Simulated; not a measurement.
# Ho4Pd: a trial structure relaxed, part 4 of 4

Where does this trial cell of Ho4Pd go when cell and atoms are let free?

DFT PBE, scalar-relativistic, plane waves, PAW; 4f electrons in the core of a trivalent norm-conserving potential. Earlier steps stand in the parts before.

**7. Summary of results**

What follows sums up all 4 parts. Changes of volume or cell count from the first structure of part 1.

| quantity | value |
| --- | --- |
| symmetry at the end (tolerance 0.05 Å) | space group F-43m (No. 216) |
| conventional cell | a = 8.831 Å, b = 8.831 Å, c = 8.831 Å, α = 90.00°, β = 90.00°, γ = 90.00° |
| volume | 34.44 Å³/atom |
| energy over the elements | +0.85 eV/atom |
| gap on the mesh | none (metal) |

What this shows: The space group F-43m (No. 216) is kept, and the volume per atom grows by 56.5 % from the first guess. With a positive formation energy it can't be a ground state. No finished test with a distortion of lower symmetry is shown, so the end may be a saddle point. Spin-orbit coupling is left out for Ho. The lanthanide's 4f electrons sit in the core of its potential, so it is trivalent by construction and shows no f bands or moments. Other magnetic orders were not searched.

Cost: 5 of the runs behind this (inputs of 5 atoms) took 7.3 s to 4 min of wall time each (median 70 s), on one thread of Arm Neoverse V1. For example: PBE single point (2 runs), 7.3 to 43 s each; PBE cell relaxation (2 runs), 70 s to 4 min each. The times give a sense of scale, and aren't a controlled comparison. The hosts were shared, and the program was a development build.
